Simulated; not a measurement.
Br2In, SMILES [Br][In][Br], a search for lower mean-field states

Program: the Python package of the program (0.2.0).

The cells in order, each with its output:

```python
import dft as az
import numpy as np
```

```python
config = {
    "basis_set": "def2-SVP",
    "xc": "hf",
}

GEOMETRY = """
Br    0.39890    2.02980    0.43020
In   -0.97340    0.02440   -0.52710
Br    0.56350   -2.11910    0.08370
"""

br2in = az.Crystal.molecule()
for line in GEOMETRY.strip().splitlines():
    symbol, *xyz = line.split()
    br2in = br2in.atom(symbol, [float(v) for v in xyz])
symbols = [site.symbol for site in br2in.cartesian_sites]
```

```python
start = np.array([site.position_ang for site in br2in.cartesian_sites])
for factor in [1.0, 1.25, 1.6]:
    xyz = (start - start.mean(axis=0)) * factor
    scaled = az.Crystal.molecule()
    for symbol, place in zip(symbols, xyz):
        scaled = scaled.atom(symbol, place.tolist())
    calculation = scaled.calculation()
    calculation = calculation.basis(gaussian=config["basis_set"])
    calculation = calculation.functional(config["xc"])
    calculation = calculation.spin("collinear", total=1)
    for search in ("off", "standard"):
        try:
            r = calculation.scf(lower_state_search=search).run().report
        except az.DftError as error:
            print(f"x{factor} search {search}: {type(error).__name__}")
            continue
        state = r["mean_field"]["state"]
        print(f"all distances x{factor}, search {search:8s} E = {r['free_energy_ev']:.5f} eV  <S^2> = {abs(state['spin_squared']):.3f}  other states met: {len(r['mean_field']['others'])}")
```

    all distances x1.0, search off      E = -145132.33158 eV  <S^2> = 0.772  other states met: 0
    all distances x1.0, search standard E = -145132.33158 eV  <S^2> = 0.772  other states met: 0
    all distances x1.25, search off      E = -145130.58950 eV  <S^2> = 0.757  other states met: 0
    all distances x1.25, search standard E = -145130.58950 eV  <S^2> = 0.757  other states met: 8
    all distances x1.6, search off      E = -145129.24083 eV  <S^2> = 0.756  other states met: 0
    all distances x1.6, search standard E = -145129.24083 eV  <S^2> = 0.756  other states met: 9

Total energies depend on the basis set; only differences at equal settings carry meaning. The count of other states can hold repeated and symmetry-equivalent ends of the search; scaling all distances is a test, and for more than two atoms no physical path. The structure is a rough, unrelaxed start. def2 sets replace the cores of elements past krypton by effective core potentials. The species is open-shell (spin multiplicity 2). Wall time of the script: 2.1 min on 1 thread of Arm Neoverse V1, with other jobs on the host, peak memory 0.51 GiB.

(Lines on the test bed's own set-up are left out of the output.)
